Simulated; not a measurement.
# In2GaN: one candidate of a structure search, part 2 of 2

The task: take a trial cell of In2GaN to zero force and stress.

DFT PBE, scalar-relativistic, plane waves, PAW. Earlier steps stand in the parts before.

## (4) Full relaxation

The input, input.yaml:

```yaml
crystal:
  lattice:
    - [3.74898114, 0.0, 0.0]
    - [0.0, 3.74898114, 0.0]
    - [0.0, 0.0, 5.30186558]
  atoms:
    - { symbol: In, position: [0.0, 0.0, 0.0] }
    - { symbol: In, position: [0.5, 0.5, 0.5] }
    - { symbol: Ga, position: [0.0, 0.0, 0.5] }
    - { symbol: "N", position: [0.5, 0.5, 0.0] }
basis:
  ecutwfc: 420
kpoints:
  mp_grid: { grid: [12, 12, 10] }
hamiltonian:
  xc: pbe
scf:
  occupations: { method: gaussian, width: 0.1 }
output:
  forces: true
  stress: true
  eigenvalues: true
relax:
  adjacent_minimum: "off"
  f_tol: 0.01
  max_steps: 80
  cell: { stress_tol: 0.05 }
```

Run with:

```console
$ dft run input.yaml --threads 1 --pin off --max-ram 2560MiB --backend cpu --events-out ev --progress --plain --runs-dir out
```

Log:

```text
Warning: RAYON_NUM_THREADS=1 ignored (pool sized by the plan → 1); use --threads N
Engine: dft, aarch64-unknown-linux-gnu
Pseudopotentials: kind: paw
Pseudopotential: In, paw, valence charge 13, recommended cutoff 420 eV (normal), In.paw
Pseudopotential: Ga, paw, valence charge 13, recommended cutoff 420 eV (normal), Ga.paw
Pseudopotential: N, paw, valence charge 5, recommended cutoff 420 eV (normal), N.paw
Functional definition: PBE
  parameter kappa = 0.804
  parameter beta = 0.06672455060314922
  exchange = pbe_x(kappa = kappa, mu = beta*pi^2/3)
  correlation = pbe_c(beta = beta)
Crystal: 4 atoms, lattice volume = 74.517 Å³
Basis set: ecut = 420 eV, 1465 PW (Γ), exchange–correlation on 54×54×72 points (8 copies of the dense FFT grid, shifted against one another)
Bands: 27, of which v1, the nominal top of the filled ones, is band 22 counted from 1 (21 counted from 0)
Symmetry: 16 space group operations
Space group: P4/mmm (ITA 123), of the structure as read, at distance tolerance 4.2e-5 Å
k-points: 168 of 1440
Non-local potential: In, projectors of the file, l = 0: 2, l = 1: 2, l = 2: 2, l = 3: 2
Non-local potential: Ga, projectors of the file, l = 0: 2, l = 1: 2, l = 2: 3, l = 3: 1
Non-local potential: N, projectors of the file, l = 0: 2, l = 1: 2, l = 2: 1
PAW form: soft (Blöchl's): semilocal exchange-correlation on the pseudo side does not see the compensation charge
PAW one-centre angular grid: In, 590 points (default); XC on 64 Gauss nodes
PAW one-centre angular grid: Ga, 590 points (default); XC on 64 Gauss nodes
PAW one-centre angular grid: N, 110 points (default); XC on 64 Gauss nodes
Initial density: superposition of atomic densities (neutral atoms: chi_scale 0, normalization atom), corrected by the library's trained network
Initial wavefunctions: pseudopotential atomic-orbital guess
Functional: x = pbe(κ = 0.804, μ = 0.2195149727645171), c = pbe(β = 0.06672455060314922)
SCF iter   1: F=—  HF=-15359.851198 eV  |F-HF|=—  |Δ(HF+E_count)|=         —  Δρ=6.45e-3  dr2=7.12e-2  ethr=1.77e-3  ⟨swp⟩=6.1  Hψ=19513  notcnv=0
preconditioner: auto → Kerker (q_TF=auto, 2.499 Å⁻¹)  [metal: Δε(μ)=0.004 eV  Ē_g=14.943 eV  σ=0.100 eV  W_gap=0.03  n_scr=20 (ndim 8)  ℏωp=28.5 eV  f_vac=0.000  D(μ)=2.55/eV (n_scr^D=20)]
SCF iter   2: F=—  HF=-15359.843471 eV  |F-HF|=—  |Δ(HF+E_count)|=   7.73e-3  Δρ=3.10e-3  dr2=2.03e-2  ethr=1.62e-4  ⟨swp⟩=1.0  Hψ=5880  notcnv=0
SCF iter   3: F=—  HF=-15359.841082 eV  |F-HF|=—  |Δ(HF+E_count)|=   2.39e-3  Δρ=8.36e-4  dr2=7.66e-4  ethr=4.61e-5  ⟨swp⟩=1.6  Hψ=4617  notcnv=0
SCF iter   4: F=—  HF=-15359.840804 eV  |F-HF|=—  |Δ(HF+E_count)|=   2.78e-4  Δρ=3.86e-4  dr2=1.35e-4  ethr=1.74e-6  ⟨swp⟩=2.0  Hψ=8053  notcnv=0
SCF iter   5: F=—  HF=-15359.840744 eV  |F-HF|=—  |Δ(HF+E_count)|=   5.97e-5  Δρ=1.34e-4  dr2=2.50e-5  ethr=3.07e-7  ⟨swp⟩=2.0  Hψ=8117  notcnv=0
SCF iter   6: F=—  HF=-15359.840680 eV  |F-HF|=—  |Δ(HF+E_count)|=   6.42e-5  Δρ=5.58e-5  dr2=2.63e-6  ethr=5.67e-8  ⟨swp⟩=2.0  Hψ=5377  notcnv=0
SCF iter   7: F=—  HF=-15359.840681 eV  |F-HF|=—  |Δ(HF+E_count)|=   3.79e-7  Δρ=1.42e-5  dr2=2.05e-7  ethr=5.98e-9  ⟨swp⟩=2.0  Hψ=8132  notcnv=0
SCF iter   8: F=-15359.840681 eV  HF=-15359.840681 eV  |F-HF|=6.00e-9  |Δ(HF+E_count)|=   9.14e-9  Δρ=3.63e-6  dr2=1.65e-8  ethr=2.27e-10  ⟨swp⟩=6.1  Hψ=16777  notcnv=0
SCF 1 converged in 8 iterations: F = -15359.840681 eV  dr2 = 1.65e-8
relax step   1: F+E_penalty+E_count = -15359.84068058 eV  Δ(F+E_penalty+E_count) = +0.000e0 eV  max|allowed force component| = 9.664e-30 eV/Å  Δτ_max = 0.0000 Å  P = +1.189 GPa  Ω = 74.517 Å³  (8 SCF iters, dr2 threshold 1.00e-7 eV, accepted)
Crystal: 4 atoms, lattice volume = 76.265 Å³
Basis set: ecut = 420 eV, 1473 PW (Γ), exchange–correlation on 54×54×72 points (8 copies of the dense FFT grid, shifted against one another)
Initial density: handed on by an earlier stage of this run
Initial wavefunctions: those handed on with the density
iter 1 solved again at ethr=3.66e-6 eV; its pass at ethr=3.10e-3 eV (dr2=1.61e-3 eV) is discarded
SCF iter   1: F=—  HF=-15359.843844 eV  |F-HF|=—  |Δ(HF+E_count)|=         —  Δρ=1.16e-3  dr2=1.62e-3  ethr=3.66e-6  ⟨swp⟩=1.3  Hψ=25466  notcnv=0
preconditioner: auto → Kerker (q_TF=auto, 2.489 Å⁻¹)  [metal: Δε(μ)=0.005 eV  Ē_g=14.818 eV  σ=0.100 eV  W_gap=0.03  n_scr=20 (ndim 8)  ℏωp=28.2 eV  f_vac=0.000  D(μ)=2.66/eV (n_scr^D=20)]
SCF iter   2: F=—  HF=-15359.843608 eV  |F-HF|=—  |Δ(HF+E_count)|=   2.36e-4  Δρ=7.37e-4  dr2=8.37e-4  ethr=3.66e-6  ⟨swp⟩=1.0  Hψ=4536  notcnv=0
SCF iter   3: F=—  HF=-15359.843414 eV  |F-HF|=—  |Δ(HF+E_count)|=   1.94e-4  Δρ=1.23e-4  dr2=3.07e-5  ethr=1.90e-6  ⟨swp⟩=2.0  Hψ=5526  notcnv=0
SCF iter   4: F=—  HF=-15359.843329 eV  |F-HF|=—  |Δ(HF+E_count)|=   8.47e-5  Δρ=1.44e-4  dr2=1.76e-5  ethr=6.99e-8  ⟨swp⟩=2.1  Hψ=7035  notcnv=0
SCF iter   5: F=—  HF=-15359.843324 eV  |F-HF|=—  |Δ(HF+E_count)|=   4.95e-6  Δρ=4.35e-5  dr2=2.62e-6  ethr=4.00e-8  ⟨swp⟩=2.0  Hψ=7885  notcnv=0
SCF iter   6: F=-15359.843324 eV  HF=-15359.843324 eV  |F-HF|=1.20e-7  |Δ(HF+E_count)|=   3.32e-7  Δρ=1.22e-5  dr2=2.41e-7  ethr=9.09e-10  ⟨swp⟩=3.1  Hψ=18104  notcnv=0
SCF 2 converged in 6 iterations: F = -15359.843324 eV  dr2 = 2.41e-7
relax step   2: F+E_penalty+E_count = -15359.84332352 eV  Δ(F+E_penalty+E_count) = -2.643e-3 eV  max|allowed force component| = 2.514e-30 eV/Å  Δτ_max = 0.0000 Å  P = -0.431 GPa  Ω = 76.265 Å³  energy of the carried Pulay correction = -1.833e-3 eV  (6 SCF iters, dr2 threshold 4.00e-7 eV, accepted)
Crystal: 4 atoms, lattice volume = 75.811 Å³
iter 1 solved again at ethr=3.48e-7 eV; its pass at ethr=3.10e-3 eV (dr2=1.53e-4 eV) is discarded
SCF iter   1: F=—  HF=-15359.844589 eV  |F-HF|=—  |Δ(HF+E_count)|=         —  Δρ=2.86e-4  dr2=1.26e-4  ethr=3.48e-7  ⟨swp⟩=2.0  Hψ=22459  notcnv=0
preconditioner: auto → Kerker (q_TF=auto, 2.492 Å⁻¹)  [metal: Δε(μ)=0.006 eV  Ē_g=14.835 eV  σ=0.100 eV  W_gap=0.03  n_scr=20 (ndim 8)  ℏωp=28.3 eV  f_vac=0.000  D(μ)=2.64/eV (n_scr^D=20)]
SCF iter   2: F=—  HF=-15359.844503 eV  |F-HF|=—  |Δ(HF+E_count)|=   8.70e-5  Δρ=1.83e-4  dr2=6.65e-5  ethr=2.87e-7  ⟨swp⟩=1.0  Hψ=4536  notcnv=0
SCF iter   3: F=—  HF=-15359.844488 eV  |F-HF|=—  |Δ(HF+E_count)|=   1.47e-5  Δρ=3.78e-5  dr2=2.20e-6  ethr=1.51e-7  ⟨swp⟩=2.0  Hψ=5479  notcnv=0
SCF iter   4: F=—  HF=-15359.844486 eV  |F-HF|=—  |Δ(HF+E_count)|=   1.54e-6  Δρ=3.80e-5  dr2=1.16e-6  ethr=5.00e-9  ⟨swp⟩=2.0  Hψ=7756  notcnv=0
iter 5 did not close the SCF: its close was put off for the readings that it lacked (scf_convergence_deferred on its scf_iter line)
SCF iter   5: F=-15359.844486 eV  HF=-15359.844486 eV  |F-HF|=7.65e-8  |Δ(HF+E_count)|=   3.06e-7  Δρ=1.04e-5  dr2=1.32e-7  ethr=2.64e-9  ⟨swp⟩=2.0  Hψ=8077  notcnv=0
SCF iter   6: F=-15359.844486 eV  HF=-15359.844486 eV  |F-HF|=3.29e-9  |Δ(HF+E_count)|=   1.02e-8  Δρ=3.51e-6  dr2=1.50e-8  ethr=3.01e-10  ⟨swp⟩=2.2  Hψ=16840  notcnv=0
the search or the solves at the SCF's close seem to have found levels that the self-consistency loop had missed (the run counts 1). By its estimate they hold under 1e-12 electrons; where the run keeps them, the occupations were computed again with them
SCF 3 converged in 6 iterations: F = -15359.844486 eV  dr2 = 1.50e-8
relax step   3: F+E_penalty+E_count = -15359.84448591 eV  Δ(F+E_penalty+E_count) = -1.162e-3 eV  max|allowed force component| = 7.889e-31 eV/Å  Δτ_max = 0.0000 Å  P = -0.034 GPa  Ω = 75.811 Å³  energy of the carried Pulay correction = -1.362e-3 eV  (6 SCF iters, dr2 threshold 4.00e-7 eV, accepted)
Crystal: 4 atoms, lattice volume = 75.772 Å³
iter 1 solved again at ethr=4.85e-8 eV; its pass at ethr=3.10e-3 eV (dr2=2.13e-5 eV) is discarded
SCF iter   1: F=—  HF=-15359.844655 eV  |F-HF|=—  |Δ(HF+E_count)|=         —  Δρ=1.23e-4  dr2=2.58e-5  ethr=4.85e-8  ⟨swp⟩=2.0  Hψ=22346  notcnv=0
preconditioner: auto → Kerker (q_TF=auto, 2.492 Å⁻¹)  [metal: Δε(μ)=0.005 eV  Ē_g=14.839 eV  σ=0.100 eV  W_gap=0.03  n_scr=20 (ndim 8)  ℏωp=28.3 eV  f_vac=0.000  D(μ)=2.62/eV (n_scr^D=20)]
SCF iter   2: F=—  HF=-15359.844583 eV  |F-HF|=—  |Δ(HF+E_count)|=   7.23e-5  Δρ=7.76e-5  dr2=1.18e-5  ethr=4.85e-8  ⟨swp⟩=1.0  Hψ=4536  notcnv=0
SCF iter   3: F=—  HF=-15359.844576 eV  |F-HF|=—  |Δ(HF+E_count)|=   6.75e-6  Δρ=1.48e-5  dr2=3.42e-7  ethr=2.67e-8  ⟨swp⟩=2.0  Hψ=5148  notcnv=0
SCF iter   4: F=—  HF=-15359.844576 eV  |F-HF|=—  |Δ(HF+E_count)|=   4.14e-8  Δρ=1.11e-5  dr2=6.91e-8  ethr=7.77e-10  ⟨swp⟩=2.0  Hψ=8235  notcnv=0
iter 5 did not close the SCF: its close was put off for the readings that it lacked (scf_convergence_deferred on its scf_iter line)
SCF iter   5: F=-15359.844576 eV  HF=-15359.844576 eV  |F-HF|=2.02e-9  |Δ(HF+E_count)|=   8.02e-8  Δρ=2.90e-6  dr2=8.14e-9  ethr=1.57e-10  ⟨swp⟩=2.0  Hψ=8185  notcnv=0
SCF iter   6: F=-15359.844576 eV  HF=-15359.844576 eV  |F-HF|=4.26e-10  |Δ(HF+E_count)|=  5.82e-11  Δρ=8.39e-7  dr2=1.02e-9  ethr=1.85e-11  ⟨swp⟩=2.2  Hψ=15837  notcnv=0
SCF 4 converged in 6 iterations: F = -15359.844576 eV  dr2 = 1.02e-9
relax step   4: F+E_penalty+E_count = -15359.84457603 eV  Δ(F+E_penalty+E_count) = -9.012e-5 eV  max|allowed force component| = 6.483e-29 eV/Å  Δτ_max = 0.0000 Å  P = +0.001 GPa  Ω = 75.772 Å³  energy of the carried Pulay correction = -1.322e-3 eV  (6 SCF iters, dr2 threshold 1.92e-8 eV, accepted)
Initial wavefunctions: pseudopotential atomic-orbital guess (no wavefunctions were taken with the density)
iter 1 solved again at ethr=1.51e-7 eV; its pass at ethr=3.10e-3 eV (dr2=6.63e-5 eV) is discarded
SCF iter   1: F=—  HF=-15359.845534 eV  |F-HF|=—  |Δ(HF+E_count)|=         —  Δρ=2.88e-4  dr2=2.03e-6  ethr=1.51e-7  ⟨swp⟩=2.6  Hψ=29260  notcnv=0
preconditioner: auto → Kerker (q_TF=auto, 2.492 Å⁻¹)  [metal: Δε(μ)=0.006 eV  Ē_g=14.839 eV  σ=0.100 eV  W_gap=0.03  n_scr=20 (ndim 8)  ℏωp=28.3 eV  f_vac=0.000  D(μ)=2.62/eV (n_scr^D=20)]
SCF iter   2: F=—  HF=-15359.845848 eV  |F-HF|=—  |Δ(HF+E_count)|=   3.15e-4  Δρ=1.46e-4  dr2=4.54e-7  ethr=4.62e-9  ⟨swp⟩=2.8  Hψ=7916  notcnv=0
SCF iter   3: F=—  HF=-15359.845977 eV  |F-HF|=—  |Δ(HF+E_count)|=   1.28e-4  Δρ=1.67e-5  dr2=1.21e-8  ethr=1.03e-9  ⟨swp⟩=2.0  Hψ=8221  notcnv=0
SCF iter   4: F=—  HF=-15359.845978 eV  |F-HF|=—  |Δ(HF+E_count)|=   1.49e-6  Δρ=3.94e-6  dr2=3.61e-9  ethr=2.76e-11  ⟨swp⟩=2.0  Hψ=8235  notcnv=0
SCF iter   5: F=—  HF=-15359.845978 eV  |F-HF|=—  |Δ(HF+E_count)|=   5.65e-8  Δρ=6.50e-7  dr2=2.49e-10  ethr=8.20e-12  ⟨swp⟩=2.4  Hψ=7278  notcnv=0
SCF iter   6: F=-15359.845978 eV  HF=-15359.845978 eV  |F-HF|=1.09e-11  |Δ(HF+E_count)|=  1.64e-10  Δρ=1.33e-7  dr2=5.50e-12  ethr=1.00e-12  ⟨swp⟩=4.7  Hψ=16823  notcnv=0
SCF 5 converged in 6 iterations: F = -15359.845978 eV  dr2 = 5.50e-12
relax step   5: F+E_penalty+E_count = -15359.84597847 eV  Δ(F+E_penalty+E_count) = -1.402e-3 eV  max|allowed force component| = 6.719e-29 eV/Å  Δτ_max = 0.0000 Å  P = +0.022 GPa  Ω = 75.772 Å³  stress off target by 3.74e-2 GPa  SCF on the basis re-selected at this cell (its energy is not comparable with the rows above)  (6 SCF iters)
basis re-selected at this cell: Δ(F+E_penalty+E_count) = -1.402e-3 eV, ΔP = +0.022 GPa vs the last step (what re-selecting the basis moved, of the pressure what is left beyond the Pulay correction that the steps carried, after the strain that the cell walked since its last selection, with what the two solves' SCF thresholds leave and, on support functions, any second-order correction that the steps lacked; it is no measure of the basis error at this ecutwfc). This SCF's stress stands 3.74e-2 GPa from its target on what of the cell is left free (relax.cell.stress_tol is 5.00e-2 GPa) and its largest allowed force component is 6.72e-29 eV/Å (relax.f_tol is 1.00e-2 eV/Å): within both
SCF converged after 6 iterations
Free energy (F): -15359.845978 eV
Harris-Foulkes:  -15359.845978 eV  (|F-HF|=1.09e-11)
Internal energy: -15359.832884 eV  (E = F + TS)
E sigma→0 (E₀):  -15359.839431 eV
Entropy (-TS):   -0.013095 eV (-3.274 meV/atom)
Fermi energy:    9.770681 eV
--- Per-component energies (eV) ---
  E_band       = -69.920577
  E_kinetic    = 722.660134
  E_local      = -4212.961947  (includes V_loc(G=0)·N_el)
  E_nonlocal   = 1201.636901
  E_hartree    = 1787.920353
  E_xc         = -558.990469
  E_vxc        = -331.613055  (∫ρ·V_xc dr)
  E_paw        = -10418.734221  (= ΣΔE_a)
  E_vpaw       = -1025.483370  (= ΣTr[D̂ρ^β])
  E_aug_tail   = 0.000028  (compensation charges beyond the density's cutoff)
  E_ewald      = -3881.363663
  E_smearing   = -0.013095  (= −TS)
  E_closure    = 0.000000  (closes the sum)
  Σ components = -15359.845978   (vs F -15359.845978, Δ=0.00e0)
--- Forces (eV/Å), atoms counted from 1 ---
  atom   1  In     0.00000000     0.00000000     0.00000000
  atom   2  In     0.00000000    -0.00000000    -0.00000000
  atom   3  Ga    -0.00000000     0.00000000     0.00000000
  atom   4  N      0.00000000     0.00000000    -0.00000000
  max |Σ_I F_I| component: 8.46e-29 eV/Å
--- Stress (GPa, compression-positive) ---
        0.014468       0.000000      -0.000000
        0.000000       0.014468      -0.000000
       -0.000000      -0.000000       0.037368
  P = ⅓ Tr σ = 0.0221 GPa (0.221 kbar)
--- Band table (eV; the first three rows and the last of 168) ---
  k-point 0: bands = ["-5.6367", "-5.4156", "-5.4076", "-5.1739", "-5.1739", "-4.9009", "-4.5356", "-4.5143", "-4.5143", "-4.3012", "-4.2611", "-4.2454", "-4.2454", "-4.2083", "-4.1730", "-3.1556", "1.1894", "5.5477", "7.5832", "8.0808", "8.0808", "10.2527", "10.9634", "10.9634", "12.8578", "15.0832", "17.8330"]
  k-point 1: bands = ["-5.6366", "-5.4075", "-5.4049", "-5.1705", "-5.1705", "-4.8873", "-4.5355", "-4.5144", "-4.5144", "-4.3014", "-4.2610", "-4.2500", "-4.2500", "-4.2269", "-4.1732", "-3.1399", "1.0936", "5.5362", "7.7599", "8.1071", "8.1071", "10.1764", "10.9310", "10.9310", "13.0756", "15.1165", "17.5400"]
  k-point 2: bands = ["-5.6364", "-5.4070", "-5.3767", "-5.1613", "-5.1613", "-4.8470", "-4.5354", "-4.5146", "-4.5146", "-4.3021", "-4.2813", "-4.2621", "-4.2621", "-4.2608", "-4.1736", "-3.0961", "0.8535", "5.5127", "8.1793", "8.1793", "8.1806", "10.1025", "10.8427", "10.8427", "13.5792", "15.2131", "16.8047"]
  k-point 167: bands = ["-5.3983", "-5.3837", "-5.1864", "-5.1864", "-5.0924", "-4.7272", "-4.6390", "-4.5949", "-4.5179", "-4.5179", "-4.4113", "-4.3986", "-4.3348", "-4.3348", "-4.1383", "-1.8852", "4.8560", "5.7160", "6.2051", "6.6710", "6.6710", "6.7034", "6.7034", "10.9280", "14.6276", "15.0844", "15.0844"]
--- Relaxed structure (4 steps of the walk, 4 accepted, 1 SCFs on fresh bases) ---
  F+E_penalty+E_count = -15359.84597847 eV   max|allowed force component| = 6.719e-29 eV/Å   (the final SCF, on the basis selected at the relaxed cell)
  cell:  # Å, volume = 75.7724 Å³
    - [3.7618509991081837, -1.5013319246266972e-34, 0.0]
    - [-3.21713983848578e-34, 3.7618509991081837, 0.0]
    - [0.0, 0.0, 5.354363439808926]
  atoms:
    - { symbol: In, position: [4.342672355745348e-37, -3.605829031846318e-38, 0.0] }
    - { symbol: In, position: [0.49999999999999994, 0.49999999999999994, 0.5] }
    - { symbol: Ga, position: [-1.5097449381165235e-36, 2.0223997613398916e-37, 0.5] }
    - { symbol: N, position: [0.49999999999999994, 0.49999999999999994, 0.0] }
```

Run time: 80 s. Hardware: 1 thread of Arm Neoverse V2, shared host; peak memory 0.55 GiB.

Relaxation path:

| step | E - E(step 1) (eV/cell) | largest force component (eV/Å) | pressure (GPa) | volume (Å³) |
| --- | --- | --- | --- | --- |
| 1 | 0.0000 | 0.0000 | 1.19 | 74.52 |
| 2 | -0.0026 | 0.0000 | -0.43 | 76.27 |
| 3 | -0.0038 | 0.0000 | -0.03 | 75.81 |
| 4 | -0.0039 | 0.0000 | 0.00 | 75.77 |
| 5 | -0.0053 | 0.0000 | 0.02 | 75.77 |

Step 1 is the start. Step 5 repeats the geometry before it on a plane-wave basis chosen anew for that cell, so its energy need not be comparable with the rows above.

|  | before | after | change |
| --- | --- | --- | --- |
| a (Å) | 3.749 | 3.762 | +0.3 % |
| b (Å) | 3.749 | 3.762 | +0.3 % |
| c (Å) | 5.302 | 5.354 | +1.0 % |
| volume (Å³/atom) | 18.63 | 18.94 | +1.7 % |
| shortest distance (Å) | 2.651 | 2.660 | +0.3 % |
| space group (0.01 Å) | P4/mmm | P4/mmm | same |

The run keeps the 16 symmetry operations of the start, so it could not have lowered the symmetry.

## (5) Changing settings: preconditioner ldos, dr2_threshold 1.0e-09

The input, input.yaml:

```yaml
crystal:
  lattice:
    - [3.7618509991, 0.0, 0.0]
    - [0.0, 3.7618509991, 0.0]
    - [0.0, 0.0, 5.3543634398]
  atoms:
    - { symbol: In, position: [0.0, 0.0, 0.0] }
    - { symbol: In, position: [0.5, 0.5, 0.5] }
    - { symbol: Ga, position: [0.0, 0.0, 0.5] }
    - { symbol: "N", position: [0.5, 0.5, 0.0] }
basis:
  ecutwfc: 420
kpoints:
  mp_grid: { grid: [12, 12, 10] }
hamiltonian:
  xc: pbe
scf:
  occupations: { method: gaussian, width: 0.1 }
  mixing: { preconditioner: ldos }
  convergence: { dr2_threshold: 1.0e-09 }
output:
  forces: true
  eigenvalues: true
  stress: true
```

Run with:

```console
$ dft run input.yaml --threads 1 --pin off --max-ram 2560MiB --backend cpu --events-out ev --progress --plain --runs-dir out
```

Log, shortened:

```text
Warning: output.stress: scf.convergence.dr2_threshold = 1e-9 eV is looser than the 4e-10 eV advised for a printed stress (1e-10 eV for each atom of the cell: 4). What an SCF threshold leaves in a stress goes as its square root, and in the free energy as the threshold itself, and one [...]
Warning: RAYON_NUM_THREADS=1 ignored (pool sized by the plan → 1); use --threads N
[...]
[... 5 set-up lines as earlier in the session ...]
[...]
Crystal: 4 atoms, lattice volume = 75.772 Å³
Basis set: ecut = 420 eV, 1465 PW (Γ), exchange–correlation on 54×54×72 points (8 copies of the dense FFT grid, shifted against one another)
Bands: 27, of which v1, the nominal top of the filled ones, is band 22 counted from 1 (21 counted from 0)
[... 1 set-up line as earlier in the session ...]
[...]
SCF iter   9: F=-15359.845978 eV  HF=-15359.845978 eV  |F-HF|=3.64e-12  |Δ(HF+E_count)|=  2.73e-10  Δρ=2.58e-7  dr2=4.48e-11  ethr=2.27e-12  ⟨swp⟩=5.9  Hψ=18089  notcnv=0
the search or the solves at the SCF's close seem to have found levels that the self-consistency loop had missed (the run counts 1). By its estimate they hold under 1e-12 electrons; where the run keeps them, the occupations were computed again with them
[...]
SCF converged after 9 iterations
Free energy (F): -15359.845978 eV
[...]
E sigma→0 (E₀):  -15359.839431 eV
Entropy (-TS):   -0.013095 eV (-3.274 meV/atom)
Fermi energy:    9.770681 eV
[...]
--- Forces (eV/Å), atoms counted from 1 ---
  atom   1  In    -0.00000000     0.00000000     0.00000000
  atom   2  In     0.00000000     0.00000000     0.00000000
  atom   3  Ga    -0.00000000     0.00000000     0.00000000
  atom   4  N     -0.00000000     0.00000000     0.00000000
[...]
--- Stress (GPa, compression-positive) ---
        0.014465       0.000000       0.000000
        0.000000       0.014465       0.000000
        0.000000       0.000000       0.037375
  P = ⅓ Tr σ = 0.0221 GPa (0.221 kbar)
--- Band table (eV; the first three rows and the last of 168) ---
[... band rows left out ...]
[...]
```

Run time: 21 s. Hardware: 1 thread of Arm Neoverse V2, shared host; peak memory 0.53 GiB.

```
    run     ending  energy change  pressure (GPa)  gap (eV)  force (eV/Å)  cycles  time
 step 4  converged              0             0.0      0.00          0.00       -  80 s
variant  converged   0.0 meV/atom             0.0      0.00          0.00       9  21 s
```

The changed mixing and convergence setting doesn't alter the result here (within 0.5 meV/atom).

## (6) Results

The summary covers parts 1 to 2. Changes of volume or cell count from the first structure of part 1.

| quantity | value |
| --- | --- |
| symmetry at the end (tolerance 0.05 Å) | space group P4/mmm (No. 123) |
| conventional cell | a = 3.762 Å, b = 3.762 Å, c = 5.354 Å, α = 90.00°, β = 90.00°, γ = 90.00° |
| volume | 18.94 Å³/atom |
| energy over the elements (uncorrected; H, N, O, F and Cl as molecules) | +0.72 eV/atom |
| gap on the mesh | none (metal) |

In words: The space group P4/mmm (No. 123) is kept, and the volume per atom grows by 1.7 % from the first guess. With a positive formation energy it can't be a ground state. No finished test with a distortion of lower symmetry is shown, so the end may be a saddle point. A spin-polarised run here lost its starting moments, which speaks against magnetism, though one start doesn't rule it out. Other magnetic orders were not searched.
